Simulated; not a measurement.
# Iron, dhcp under BLYP: structure, energy and stiffness, part 2 of 2

The plan for iron in the dhcp structure: relax it, solve it on a dense k-mesh, then scale the cell to 7 volumes from 88 to 112 % of the relaxed one and try a fit of the equation of state. The start is ferromagnetic. The k-meshes are 14×14×4 for the relaxation; 19×19×5 for the dense run; 16×16×4 for the volumes.

DFT, BLYP, plane waves (420 eV) with PAW, scalar-relativistic. Earlier steps stand in the parts before.

### 5 At 92 % of the relaxed volume

File input.yaml:

```yaml
crystal:
  lattice:
    - [2.4810393154, 0.0, 0.0]
    - [-1.2405196577, 2.1486430749, 0.0]
    - [0.0, 0.0, 8.6265589626]
  atoms:
    - { symbol: Fe, position: [1.0, 1.0, 1.0], spin: 2.585 }
    - { symbol: Fe, position: [1.0, 0.0, 0.5], spin: 2.585 }
    - { symbol: Fe, position: [0.3333333333, 0.6666666667, 0.25], spin: 2.593 }
    - { symbol: Fe, position: [0.6666666667, 0.3333333333, 0.75], spin: 2.593 }
hamiltonian:
  xc: blyp
  pseudopotentials:
    kind: paw
    paw:
      Fe: "pseudopotentials/Fe.paw"
basis:
  ecutwfc: 420
  fft_grid_basis: typed
kpoints:
  mp_grid: { grid: [16, 16, 4], shift: [0, 0, 0] }
magnetization:
  spin_polarized: true
scf:
  occupations: { method: fermi_dirac, width: 0.05 }
  lower_state_search: "off"
output:
  stress: true
  write_density: true
  write_potential: true
  elf: true
  volumetric_format: npy
```

On the command line:

```
dft run input.yaml --threads 2 --pin off --max-ram 5120MiB --backend cpu --events-out ev --progress --plain --runs-dir out
```

The log of the run (excerpt; [...] marks lines left out):

```text
Warning: RAYON_NUM_THREADS=2 ignored (pool sized by the plan → 2); use --threads N
[...]
Pseudopotentials: kind: paw
Pseudopotential: Fe, paw, valence charge 16, recommended cutoff 420 eV (normal), <dir>
Functional definition: BLYP
[...]
Crystal: 4 atoms, lattice volume = 45.987 Å³
Basis set: ecut = 420 eV, 839 PW (Γ), exchange–correlation on 36×36×120 points (8 copies of the dense FFT grid, shifted against one another)
Bands: 45, of which v1, the nominal top of the filled ones, is band 32 counted from 1 (31 counted from 0)
Symmetry: 24 space group operations
Space group: P63/mmc (ITA 194), of the structure as read, at distance tolerance 3.6e-5 Å
Magnetic group: BNS 194.263 (UNI 1493), of the structure as read, at distance tolerance 3.6e-5 Å
k-points: 90 of 1024
[...]
Starting moments: Σ|m| = 10.356 μB on 4 of 4 sites
[...]
SCF converged after 19 iterations
an eigenvalue changed by more than its tolerance at an iteration that met the thresholds in force, so the SCF went on 1 time: the last check found none over its tolerance
Magnetization: 8.4962 μB (36.2481 up, 27.7519 down)
Absolute magnetization: 8.7833 μB (∫|ρ↑−ρ↓|, with the PAW one-centre terms)
Spin contamination: 0.1102 ħ² per cell (⟨S²⟩ above its minimum at these occupations)
Per-site moments (μB) at R_I (Å): [(2.138687313902277, 1.0234287175967003), (2.1386873139022775, 1.0234287175967003), (2.1484912323033574, 1.0234287175967003), (2.1484912323033574, 1.0234287175967003)]
Free energy (F): -17951.915124 eV
[...]
E sigma→0 (E₀):  -17951.882999 eV
Entropy (-TS):   -0.064249 eV (-16.062 meV/atom)
Fermi energy:    18.802731 eV
[...]
--- Stress (GPa, compression-positive) ---
        7.472884       0.000000       0.000000
        0.000000       7.472884       0.000000
        0.000000       0.000000      10.381024
  P = ⅓ Tr σ = 8.4423 GPa (84.423 kbar)
--- Band table (eV; the first three rows and the last of 180) ---
[...]
```

It took 12 s on 2 threads of Intel Xeon 6975P-C (Granite Rapids), shared host; peak memory 0.56 GiB.

Density in a lattice plane of the grid's cell (edges 2.48 and 8.63 Å, at 0.000 of the third edge), which holds Fe. It is the smooth density of the valence electrons, not physical close to the nuclei.

Ten even steps from '0' (0.24 e/Å³) to '9' (35.69 e/Å³):
```
310001
000000
000000
000000
000000
000000
000000
000000
310001
930003
310001
000000
000000
000000
000000
000000
000000
000000
310001
930003
```
Columns run along the first of these edges and rows up along the second, over one cell in 6 and 20 even steps from the bottom left corner. Atoms in the plane (fractional): Fe at (0.00, 0.00), Fe at (0.00, 0.50).

Spin density (up less down) in a lattice plane of the grid's cell (edges 2.48 and 8.63 Å, at 0.000 of the third edge), which holds Fe.

Ten even steps from ' ' (-0.02 e/Å³) to '@' (5.73 e/Å³):
```
::..      ..
            
            
            
            
            
            
            
::..      ..
@@::      ::
::..      ..
            
            
            
            
            
            
            
::..      ..
@@::      ::
```
Columns run along the first of these edges and rows up along the second, over one cell in 6 and 20 even steps from the bottom left corner. Atoms in the plane (fractional): Fe at (0.00, 0.00), Fe at (0.00, 0.50).

### 6 At 96 % of the relaxed volume

input.yaml, as its differences from that of step 5:

```diff
@@ -2,5 +2,5 @@
   lattice:
-    - [2.4810393154, 0.0, 0.0]
-    - [-1.2405196577, 2.1486430749, 0.0]
-    - [0.0, 0.0, 8.6265589626]
+    - [2.5164875234, 0.0, 0.0]
+    - [-1.2582437617, 2.1793421235, 0.0]
+    - [0.0, 0.0, 8.7498121714]
   atoms:
@@ -28,5 +28 @@
   stress: true
-  write_density: true
-  write_potential: true
-  elf: true
-  volumetric_format: npy
```

On the command line:

```
dft run input.yaml --threads 2 --pin off --max-ram 5120MiB --backend cpu --events-out ev --progress --plain --runs-dir out
```

The log of the run (excerpt; [...] marks lines left out):

```text
Warning: RAYON_NUM_THREADS=2 ignored (pool sized by the plan → 2); use --threads N
[...]
[... 3 set-up lines as earlier in the session ...]
[...]
Crystal: 4 atoms, lattice volume = 47.986 Å³
Basis set: ecut = 420 eV, 971 PW (Γ), exchange–correlation on 36×36×120 points (8 copies of the dense FFT grid, shifted against one another)
Bands: 45, of which v1, the nominal top of the filled ones, is band 32 counted from 1 (31 counted from 0)
[... 2 set-up lines as earlier in the session ...]
Magnetic group: BNS 194.263 (UNI 1493), of the structure as read, at distance tolerance 3.6e-5 Å
k-points: 90 of 1024
[...]
Starting moments: Σ|m| = 10.356 μB on 4 of 4 sites
[...]
SCF converged after 17 iterations
an eigenvalue changed by more than its tolerance at an iteration that met the thresholds in force, so the SCF went on 1 time: the last check found none over its tolerance
Magnetization: 10.1274 μB (37.0637 up, 26.9363 down)
Absolute magnetization: 10.4410 μB (∫|ρ↑−ρ↓|, with the PAW one-centre terms)
Spin contamination: 0.1477 ħ² per cell (⟨S²⟩ above its minimum at these occupations)
Per-site moments (μB) at R_I (Å): [(2.548898020031902, 1.0380511033855941), (2.5488980200319022, 1.0380511033855941), (2.5551117449446314, 1.0380511033855941), (2.555111744944632, 1.0380511033855941)]
Free energy (F): -17952.033521 eV
[...]
E sigma→0 (E₀):  -17952.012793 eV
Entropy (-TS):   -0.041456 eV (-10.364 meV/atom)
Fermi energy:    17.935685 eV
[...]
--- Stress (GPa, compression-positive) ---
        8.046881       0.000000       0.000000
        0.000000       8.046881       0.000000
        0.000000       0.000000       6.802131
  P = ⅓ Tr σ = 7.6320 GPa (76.320 kbar)
```

Wall time 8.7 s (2 threads of Intel Xeon 6975P-C (Granite Rapids), shared host); peak memory 0.57 GiB.

### 7 At 100 % of the relaxed volume

input.yaml, as its differences from that of step 6:

```diff
@@ -2,5 +2,5 @@
   lattice:
-    - [2.5164875234, 0.0, 0.0]
-    - [-1.2582437617, 2.1793421235, 0.0]
-    - [0.0, 0.0, 8.7498121714]
+    - [2.5509642394, 0.0, 0.0]
+    - [-1.2754821197, 2.2091998355, 0.0]
+    - [0.0, 0.0, 8.8696875083]
   atoms:
@@ -28 +28,5 @@
   stress: true
+  write_density: true
+  write_potential: true
+  elf: true
+  volumetric_format: npy
```

On the command line:

```
dft run input.yaml --threads 2 --pin off --max-ram 5120MiB --backend cpu --events-out ev --progress --plain --runs-dir out
```

The log of the run (excerpt; [...] marks lines left out):

```text
Warning: RAYON_NUM_THREADS=2 ignored (pool sized by the plan → 2); use --threads N
[...]
[... 3 set-up lines as earlier in the session ...]
[...]
Crystal: 4 atoms, lattice volume = 49.986 Å³
Basis set: ecut = 420 eV, 1019 PW (Γ), exchange–correlation on 36×36×120 points (8 copies of the dense FFT grid, shifted against one another)
Bands: 45, of which v1, the nominal top of the filled ones, is band 32 counted from 1 (31 counted from 0)
[... 2 set-up lines as earlier in the session ...]
Magnetic group: BNS 194.263 (UNI 1493), of the structure as read, at distance tolerance 3.7e-5 Å
k-points: 90 of 1024
[...]
Starting moments: Σ|m| = 10.356 μB on 4 of 4 sites
[...]
SCF iter  15: F=-17952.085530 eV  HF=-17952.085530 eV  |F-HF|=2.51e-8  |Δ(HF+E_count)|=   4.55e-8  Δρ=6.07e-6 (↑2.00e-6 ↓6.07e-6)  dr2=2.87e-8  dr2_m=6.71e-9  M=10.302 μB ∫|m|=10.659 μB  ethr=1.56e-10  ⟨swp⟩=10.8  Hψ=53607  notcnv=0
[...]
SCF converged after 15 iterations
Magnetization: 10.3021 μB (37.1511 up, 26.8489 down)
Absolute magnetization: 10.6593 μB (∫|ρ↑−ρ↓|, with the PAW one-centre terms)
Spin contamination: 0.1640 ħ² per cell (⟨S²⟩ above its minimum at these occupations)
Per-site moments (μB) at R_I (Å): [(2.601250559122733, 1.0522727487605859), (2.6012505591227346, 1.0522727487605859), (2.607044603412302, 1.0522727487605859), (2.6070446034123025, 1.0522727487605859)]
Free energy (F): -17952.085530 eV
[...]
E sigma→0 (E₀):  -17952.067451 eV
Entropy (-TS):   -0.036158 eV (-9.040 meV/atom)
Fermi energy:    17.130552 eV
[...]
--- Stress (GPa, compression-positive) ---
        0.891418      -0.000000       0.000000
        0.000000       0.891418       0.000000
        0.000000       0.000000       0.409657
  P = ⅓ Tr σ = 0.7308 GPa (7.308 kbar)
--- Band table (eV; the first three rows and the last of 180) ---
[...]
```

It took 9.6 s on 2 threads of Intel Xeon 6975P-C (Granite Rapids), shared host; peak memory 0.54 GiB.

### 8 At 104 % of the relaxed volume

input.yaml, as its differences from that of step 7:

```diff
@@ -2,5 +2,5 @@
   lattice:
-    - [2.5509642394, 0.0, 0.0]
-    - [-1.2754821197, 2.2091998355, 0.0]
-    - [0.0, 0.0, 8.8696875083]
+    - [2.584533408, 0.0, 0.0]
+    - [-1.292266704, 2.2382715882, 0.0]
+    - [0.0, 0.0, 8.9864073079]
   atoms:
@@ -28,5 +28 @@
   stress: true
-  write_density: true
-  write_potential: true
-  elf: true
-  volumetric_format: npy
```

On the command line:

```
dft run input.yaml --threads 2 --pin off --max-ram 5120MiB --backend cpu --events-out ev --progress --plain --runs-dir out
```

The log of the run (excerpt; [...] marks lines left out):

```text
Warning: RAYON_NUM_THREADS=2 ignored (pool sized by the plan → 2); use --threads N
[...]
[... 3 set-up lines as earlier in the session ...]
[...]
Crystal: 4 atoms, lattice volume = 51.985 Å³
Basis set: ecut = 420 eV, 1021 PW (Γ), exchange–correlation on 36×36×128 points (8 copies of the dense FFT grid, shifted against one another)
Bands: 45, of which v1, the nominal top of the filled ones, is band 32 counted from 1 (31 counted from 0)
[... 2 set-up lines as earlier in the session ...]
Magnetic group: BNS 194.263 (UNI 1493), of the structure as read, at distance tolerance 3.7e-5 Å
k-points: 90 of 1024
[...]
Starting moments: Σ|m| = 10.356 μB on 4 of 4 sites
[...]
SCF converged after 17 iterations
an eigenvalue changed by more than its tolerance at an iteration that met the thresholds in force, so the SCF went on 1 time: the last check found none over its tolerance
Magnetization: 10.3767 μB (37.1884 up, 26.8116 down)
Absolute magnetization: 10.7813 μB (∫|ρ↑−ρ↓|, with the PAW one-centre terms)
Spin contamination: 0.1804 ħ² per cell (⟨S²⟩ above its minimum at these occupations)
Per-site moments (μB) at R_I (Å): [(2.6287988743468587, 1.066120030786289), (2.6287988743468578, 1.066120030786289), (2.635065149214148, 1.066120030786289), (2.6350651492141486, 1.066120030786289)]
Free energy (F): -17952.056354 eV
[...]
E sigma→0 (E₀):  -17952.037250 eV
Entropy (-TS):   -0.038208 eV (-9.552 meV/atom)
Fermi energy:    16.385678 eV
[...]
--- Stress (GPa, compression-positive) ---
       -5.316315       0.000000       0.000000
        0.000000      -5.316315       0.000000
        0.000000       0.000000      -4.833893
  P = ⅓ Tr σ = -5.1555 GPa (-51.555 kbar)
```

It took 10 s on 2 threads of Intel Xeon 6975P-C (Granite Rapids), shared host; peak memory 0.57 GiB.

### 9 At 108 % of the relaxed volume

input.yaml, as its differences from that of step 8:

```diff
@@ -2,5 +2,5 @@
   lattice:
-    - [2.584533408, 0.0, 0.0]
-    - [-1.292266704, 2.2382715882, 0.0]
-    - [0.0, 0.0, 8.9864073079]
+    - [2.6172524942, 0.0, 0.0]
+    - [-1.3086262471, 2.266607148, 0.0]
+    - [0.0, 0.0, 9.1001713762]
   atoms:
```

On the command line:

```
dft run input.yaml --threads 2 --pin off --max-ram 5120MiB --backend cpu --events-out ev --progress --plain --runs-dir out
```

The log of the run (excerpt; [...] marks lines left out):

```text
Warning: RAYON_NUM_THREADS=2 ignored (pool sized by the plan → 2); use --threads N
[...]
[... 3 set-up lines as earlier in the session ...]
[...]
Crystal: 4 atoms, lattice volume = 53.985 Å³
Basis set: ecut = 420 eV, 1069 PW (Γ), exchange–correlation on 36×36×128 points (8 copies of the dense FFT grid, shifted against one another)
Bands: 45, of which v1, the nominal top of the filled ones, is band 32 counted from 1 (31 counted from 0)
[... 1 set-up line as earlier in the session ...]
Space group: P63/mmc (ITA 194), of the structure as read, at distance tolerance 3.8e-5 Å
Magnetic group: BNS 194.263 (UNI 1493), of the structure as read, at distance tolerance 3.8e-5 Å
k-points: 90 of 1024
[...]
Starting moments: Σ|m| = 10.356 μB on 4 of 4 sites
[...]
SCF iter  16: F=-17951.962821 eV  HF=-17951.962821 eV  |F-HF|=7.93e-9  |Δ(HF+E_count)|=   6.36e-9  Δρ=2.45e-6 (↑2.21e-6 ↓2.45e-6)  dr2=8.75e-9  dr2_m=6.75e-10  M=10.500 μB ∫|m|=10.944 μB  ethr=1.56e-10  ⟨swp⟩=3.0  Hψ=19755  notcnv=0
[...]
SCF converged after 16 iterations
Magnetization: 10.5002 μB (37.2501 up, 26.7499 down)
Absolute magnetization: 10.9436 μB (∫|ρ↑−ρ↓|, with the PAW one-centre terms)
Spin contamination: 0.1965 ħ² per cell (⟨S²⟩ above its minimum at these occupations)
Per-site moments (μB) at R_I (Å): [(2.665919230174529, 1.0796166538347838), (2.665919230174528, 1.0796166538347838), (2.673372637488466, 1.0796166538347838), (2.673372637488466, 1.0796166538347838)]
Free energy (F): -17951.962821 eV
[...]
E sigma→0 (E₀):  -17951.941392 eV
Entropy (-TS):   -0.042858 eV (-10.714 meV/atom)
Fermi energy:    15.693497 eV
[...]
--- Stress (GPa, compression-positive) ---
       -9.934697       0.000000       0.000000
        0.000000      -9.934697       0.000000
        0.000000       0.000000      -8.922079
  P = ⅓ Tr σ = -9.5972 GPa (-95.972 kbar)
```

Run time: 8.8 s. Hardware: 2 threads of Intel Xeon 6975P-C (Granite Rapids), shared host; peak memory 0.58 GiB.

### 10 At 112 % of the relaxed volume

input.yaml, as its differences from that of step 9:

```diff
@@ -2,5 +2,5 @@
   lattice:
-    - [2.6172524942, 0.0, 0.0]
-    - [-1.3086262471, 2.266607148, 0.0]
-    - [0.0, 0.0, 9.1001713762]
+    - [2.6491733535, 0.0, 0.0]
+    - [-1.3245866768, 2.2942514231, 0.0]
+    - [0.0, 0.0, 9.2111600144]
   atoms:
```

On the command line:

```
dft run input.yaml --threads 2 --pin off --max-ram 5120MiB --backend cpu --events-out ev --progress --plain --runs-dir out
```

The log of the run (excerpt; [...] marks lines left out):

```text
Warning: RAYON_NUM_THREADS=2 ignored (pool sized by the plan → 2); use --threads N
[...]
[... 3 set-up lines as earlier in the session ...]
[...]
Crystal: 4 atoms, lattice volume = 55.984 Å³
Basis set: ecut = 420 eV, 1129 PW (Γ), exchange–correlation on 36×36×128 points (8 copies of the dense FFT grid, shifted against one another)
Bands: 45, of which v1, the nominal top of the filled ones, is band 32 counted from 1 (31 counted from 0)
[... 2 set-up lines as earlier in the session ...]
Magnetic group: BNS 194.263 (UNI 1493), of the structure as read, at distance tolerance 3.8e-5 Å
k-points: 90 of 1024
[...]
Starting moments: Σ|m| = 10.356 μB on 4 of 4 sites
[...]
SCF converged after 16 iterations
an eigenvalue changed by more than its tolerance at an iteration that met the thresholds in force, so the SCF went on 1 time: the last check found none over its tolerance
Magnetization: 10.7314 μB (37.3657 up, 26.6343 down)
Absolute magnetization: 11.1935 μB (∫|ρ↑−ρ↓|, with the PAW one-centre terms)
Spin contamination: 0.2107 ħ² per cell (⟨S²⟩ above its minimum at these occupations)
Per-site moments (μB) at R_I (Å): [(2.726759484382369, 1.092784008304505), (2.7267594843823684, 1.092784008304505), (2.7345592523504085, 1.092784008304505), (2.7345592523504085, 1.092784008304505)]
Free energy (F): -17951.822719 eV
[...]
E sigma→0 (E₀):  -17951.798743 eV
Entropy (-TS):   -0.047951 eV (-11.988 meV/atom)
Fermi energy:    15.048750 eV
[...]
--- Stress (GPa, compression-positive) ---
      -12.865903       0.000000      -0.000000
        0.000000     -12.865903       0.000000
       -0.000000       0.000000     -12.156076
  P = ⅓ Tr σ = -12.6293 GPa (-126.293 kbar)
```

It took 10 s on 2 threads of Intel Xeon 6975P-C (Granite Rapids), shared host; peak memory 0.6 GiB.

### 11 Fitting the volumes

The cell was scaled evenly, with its shape and the fractional positions fixed.

| V (Å³/atom) | E − lowest (meV/atom) | P from the stress (GPa) | largest moment (μB) |
| --- | --- | --- | --- |
| 10.997 | 26.1 | 2.46 | 1.45 |
| 11.497 | 46.1 | 8.44 | 2.15 |
| 11.997 | 13.7 | 7.63 | 2.56 |
| 12.496 | 0.0 | 0.73 | 2.61 |
| 12.996 | 7.6 | -5.16 | 2.64 |
| 13.496 | 31.5 | -9.60 | 2.67 |
| 13.996 | 67.2 | -12.63 | 2.73 |

No single fit is made: the magnetic state changes along the curve.

### 12 Outcome

What follows sums up all 2 parts.

```
                      quantity                                   value
space group (spins left aside)                      P6_3/mmc (No. 194)
             conventional cell  a = 2.551 Å, c = 8.870 Å (c/a = 3.477)
                        volume                          12.496 Å³/atom
             shortest distance                                 2.551 Å
               gap on the mesh            none (levels filled in part)
                magnetic state   ferromagnetic, up to 2.59 μB per atom
relative to bcc, ferromagnetic                           +150 meV/atom
```

In words: The relaxation enlarged the cell by 6.1 % in volume. It lies 150 meV/atom above the element's reference form at the same level (bcc, ferromagnetic, from a run of its own). It ends ferromagnetic, with up to 2.59 μB per atom. Levels at the Fermi energy are filled in part, as in a metal. Relaxation kept the symmetry; phonons were not checked.
